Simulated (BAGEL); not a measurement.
**CH4N2OSi+ (SMILES N#C[SiH]([NH2+])O): UHF/cc-pVDZ (density fitting with qzvpp-jkfit)**

Aim: the vertical ionisation energy of CH4N2OSi+ at UHF/cc-pVDZ (density fitting with qzvpp-jkfit), from 2 runs. 

The results are computed with BAGEL 1.2.2.

4 further runs of the same task are left out: 3 that didn't finish, 1 set aside as unsound or not needed.

**1. The structure to begin with**

CH4N2OSi+: 9 atoms, total charge +1, spin state doublet. SMILES: `N#C[SiH]([NH2+])O`. The shape is that of a GFN2-xTB optimisation. This is one conformer, not always the lowest.

Bond lengths: N1–C2 1.132 Å, C2–Si3 1.931 Å, Si3–N4 1.710 Å, Si3–O5 1.574 Å, Si3–H6 1.462 Å, N4–H7 1.011 Å, N4–H8 1.012 Å, O5–H9 0.956 Å. Some angles: N1–C2–Si3 178.5°, C2–Si3–N4 101.7°, C2–Si3–O5 103.3°, N4–Si3–O5 119.1°, C2–Si3–H6 101.6°, N4–Si3–H6 113.0°, O5–Si3–H6 114.8°, Si3–N4–H7 123.8°, Si3–N4–H8 125.1°, Si3–O5–H9 142.1°.

**2. A single-point energy at UHF/cc-pVDZ (density fitting with qzvpp-jkfit)**

Contents of hf.json:

```json
{ "bagel" : [

{
  "title" : "molecule",
  "basis" : "cc-pvdz.json",
  "df_basis" : "qzvpp-jkfit",
  "angstrom" : true,
  "geometry" : [
    { "atom" : "N", "xyz" : [       2.444090,      -0.683670,       1.342930 ] },
    { "atom" : "C", "xyz" : [       1.562720,      -0.247900,       0.782400 ] },
    { "atom" : "Si", "xyz" : [       0.035400,       0.504100,      -0.129650 ] },
    { "atom" : "N", "xyz" : [      -0.605100,      -0.868720,      -0.921920 ] },
    { "atom" : "O", "xyz" : [      -0.789340,       1.168750,       1.035220 ] },
    { "atom" : "H", "xyz" : [       0.673760,       1.447420,      -1.045590 ] },
    { "atom" : "H", "xyz" : [      -0.118680,      -1.377350,      -1.648240 ] },
    { "atom" : "H", "xyz" : [      -1.518310,      -1.268530,      -0.746060 ] },
    { "atom" : "H", "xyz" : [      -1.684540,       1.325910,       1.330900 ] }
  ]
},

{
  "title" : "uhf",
  "charge" : 1,
  "nopen" : 1
},

{
  "title" : "print",
  "file" : "orbitals.molden",
  "orbitals" : true
}

]}
```

The basis set cc-pVDZ is read from a file made from the Basis Set Exchange's data (not shown).

Run with:

```bash
$ BAGEL_NUM_THREADS=1 BAGEL hf.json > hf.out
```

Log:

```text
* using 1 threads per process

  ===============================================================
  ===============================================================

  *** Geometry ***

  { "atom" : "N", "xyz" : [      4.618661,     -1.291949,      2.537770 ] },
  { "atom" : "C", "xyz" : [      2.953113,     -0.468463,      1.478522 ] },
  { "atom" : "Si", "xyz" : [      0.066896,      0.952611,     -0.245003 ] },
  { "atom" : "N", "xyz" : [     -1.143473,     -1.641643,     -1.742176 ] },
  { "atom" : "O", "xyz" : [     -1.491636,      2.208617,      1.956282 ] },
  { "atom" : "H", "xyz" : [      1.273222,      2.735227,     -1.975879 ] },
  { "atom" : "H", "xyz" : [     -0.224273,     -2.602814,     -3.114722 ] },
  { "atom" : "H", "xyz" : [     -2.869190,     -2.397174,     -1.409849 ] },
  { "atom" : "H", "xyz" : [     -3.183319,      2.505607,      2.515037 ] },

  Number of auxiliary basis functions:      506

  Since a DF basis is specified, we compute 2- and 3-index integrals:
    o Being stored without compression. Storage requirement is 0.036 GB

  Number of basis functions:       94
  Number of electrons      :       46

    * METHOD: MOLECULE                             0.23

  *** Open-shell HF ***

  === Nuclear Repulsion ===
   211.1172630590

      * DIIS with orbital gradients will be used.

  === UHF iteration (cc-pvdz.json) ===
      0       -512.22944078          0.03612970           0.13
      1       -512.41129318          0.03070328           0.13
      2       -512.47810607          0.02571904           0.13
      3       -512.59916603          0.00394277           0.13
      4       -512.61481211          0.00332118           0.13
      5       -512.62805680          0.00158674           0.13
      6       -512.63191802          0.00074929           0.13
      7       -512.63284364          0.00048862           0.13
      8       -512.63298870          0.00029694           0.13
      9       -512.63307733          0.00007782           0.13
     10       -512.63309667          0.00002899           0.13
     11       -512.63310435          0.00001517           0.13
     12       -512.63310728          0.00000885           0.13
     13       -512.63310814          0.00000477           0.13
     14       -512.63310832          0.00000316           0.13
     15       -512.63310847          0.00000153           0.13
     16       -512.63310856          0.00000081           0.13
     17       -512.63310860          0.00000050           0.13
     18       -512.63310863          0.00000037           0.13
     19       -512.63310864          0.00000031           0.13
     20       -512.63310866          0.00000027           0.13
     21       -512.63310868          0.00000022           0.13
     22       -512.63310869          0.00000016           0.13
     23       -512.63310870          0.00000012           0.13
     24       -512.63310871          0.00000009           0.13
     25       -512.63310872          0.00000007           0.13
     26       -512.63310872          0.00000006           0.13
     27       -512.63310872          0.00000005           0.13
     28       -512.63310872          0.00000005           0.13
     29       -512.63310872          0.00000004           0.13
     30       -512.63310873          0.00000004           0.13
     31       -512.63310873          0.00000004           0.13
     32       -512.63310873          0.00000003           0.13
     33       -512.63310873          0.00000003           0.13
     34       -512.63310873          0.00000002           0.13
     35       -512.63310873          0.00000002           0.13
     36       -512.63310873          0.00000001           0.13
     37       -512.63310873          0.00000001           0.13
    * SCF iteration converged.

    * S^2 (UHF) is 0.7609

    * Permanent dipole moment:
           (    3.253309,     0.858118,     2.563699) a.u.

    * METHOD: UHF                                  5.11

    * METHOD: PRINT                                0.01

  ===============================================================
```

Wall time 5.7 s (1 thread of Arm Neoverse V2, shared host); peak memory 0.14 GiB.

**3. Singlet [CH4N2OSi]2+ at the same level**

Contents of calc.json:

```json
{ "bagel" : [

{
  "title" : "molecule",
  "basis" : "cc-pvdz.json",
  "df_basis" : "qzvpp-jkfit",
  "angstrom" : true,
  "geometry" : [
    { "atom" : "N", "xyz" : [    2.444090,   -0.683670,    1.342930 ] },
    { "atom" : "C", "xyz" : [    1.562720,   -0.247900,    0.782400 ] },
    { "atom" : "Si", "xyz" : [    0.035400,    0.504100,   -0.129650 ] },
    { "atom" : "N", "xyz" : [   -0.605100,   -0.868720,   -0.921920 ] },
    { "atom" : "O", "xyz" : [   -0.789340,    1.168750,    1.035220 ] },
    { "atom" : "H", "xyz" : [    0.673760,    1.447420,   -1.045590 ] },
    { "atom" : "H", "xyz" : [   -0.118680,   -1.377350,   -1.648240 ] },
    { "atom" : "H", "xyz" : [   -1.518310,   -1.268530,   -0.746060 ] },
    { "atom" : "H", "xyz" : [   -1.684540,    1.325910,    1.330900 ] }
  ]
},
{ "title" : "hf", "charge" : 2 },
{ "title" : "print", "file" : "orbitals.molden", "orbitals" : true }

]}
```

The basis set cc-pVDZ is read from a file made from the Basis Set Exchange's data (not shown).

Run with:

```bash
$ BAGEL_NUM_THREADS=1 BAGEL calc.json > calc.out
```

Log:

```text
* using 1 threads per process

  ===============================================================
  ===============================================================

  *** Geometry ***

  { "atom" : "N", "xyz" : [      4.618661,     -1.291949,      2.537770 ] },
  { "atom" : "C", "xyz" : [      2.953113,     -0.468463,      1.478522 ] },
  { "atom" : "Si", "xyz" : [      0.066896,      0.952611,     -0.245003 ] },
  { "atom" : "N", "xyz" : [     -1.143473,     -1.641643,     -1.742176 ] },
  { "atom" : "O", "xyz" : [     -1.491636,      2.208617,      1.956282 ] },
  { "atom" : "H", "xyz" : [      1.273222,      2.735227,     -1.975879 ] },
  { "atom" : "H", "xyz" : [     -0.224273,     -2.602814,     -3.114722 ] },
  { "atom" : "H", "xyz" : [     -2.869190,     -2.397174,     -1.409849 ] },
  { "atom" : "H", "xyz" : [     -3.183319,      2.505607,      2.515037 ] },

  Number of auxiliary basis functions:      506

  Since a DF basis is specified, we compute 2- and 3-index integrals:
    o Being stored without compression. Storage requirement is 0.036 GB

  Number of basis functions:       94
  Number of electrons      :       46

    * METHOD: MOLECULE                             0.25

  *** RHF ***

  === Nuclear Repulsion ===
   211.1172630590

      * DIIS with orbital gradients will be used.

  === RHF iteration (cc-pvdz.json) ===
      0       -511.53579975          0.01925594           0.08
      1       -511.64415860          0.01957129           0.08
      2       -511.86643348          0.00424265           0.08
      3       -511.87643609          0.00216071           0.08
      4       -511.88499543          0.00163775           0.08
      5       -511.88769829          0.00108441           0.08
      6       -511.89135125          0.00075120           0.08
      7       -511.89429907          0.00050668           0.08
      8       -511.89630366          0.00043687           0.08
      9       -511.89757216          0.00035069           0.08
     10       -511.89906311          0.00064851           0.08
     11       -511.89919903          0.00017941           0.08
     12       -511.89938749          0.00016813           0.08
     13       -511.89949034          0.00013721           0.08
     14       -511.89954441          0.00007016           0.08
     15       -511.89957450          0.00006210           0.08
     16       -511.89960260          0.00005136           0.08
     17       -511.89962872          0.00004141           0.08
     18       -511.89965435          0.00003025           0.08
     19       -511.89966118          0.00003508           0.08
     20       -511.89966745          0.00002460           0.08
     21       -511.89966854          0.00000819           0.08
     22       -511.89966877          0.00000528           0.08
     23       -511.89966885          0.00000303           0.08
     24       -511.89966885          0.00000195           0.08
     25       -511.89966886          0.00000143           0.08
     26       -511.89966887          0.00000080           0.08
     27       -511.89966888          0.00000055           0.08
     28       -511.89966888          0.00000036           0.08
     29       -511.89966888          0.00000030           0.08
     30       -511.89966888          0.00000025           0.08
     31       -511.89966888          0.00000021           0.08
     32       -511.89966888          0.00000018           0.08
     33       -511.89966888          0.00000013           0.08
     34       -511.89966888          0.00000008           0.08
     35       -511.89966888          0.00000004           0.08
     36       -511.89966888          0.00000002           0.08
     37       -511.89966888          0.00000001           0.08
     38       -511.89966888          0.00000001           0.08
    * SCF iteration converged.

    * Permanent dipole moment:
           (    2.061286,     1.456004,     2.651135) a.u.

    * METHOD: HF                                   3.37

    * METHOD: PRINT                                0.01

  ===============================================================
```

Run time: 3.9 s. Hardware: 1 thread of Arm Neoverse V2, shared host; peak memory 0.14 GiB.

**4. Summary of results**

Level: UHF/cc-pVDZ (density fitting with qzvpp-jkfit).

| quantity | value |
| --- | --- |
| doublet CH4N2OSi+: total energy | -512.63311 Eh |
| doublet CH4N2OSi+: ⟨S²⟩ | 0.761 |
| singlet [CH4N2OSi]2+: total energy | -511.89967 Eh |
| singlet [CH4N2OSi]2+: HOMO energy | -23.67 eV |
| singlet [CH4N2OSi]2+: LUMO energy | -17.64 eV |
| singlet [CH4N2OSi]2+: HOMO–LUMO gap | 6.02 eV |
| vertical ionisation energy (to the singlet dication) | 19.958 eV |

**Reading.** The vertical ionisation energy comes to 19.96 eV (460 kcal/mol). Only the singlet of the ionised species was computed; a triplet could lie lower.
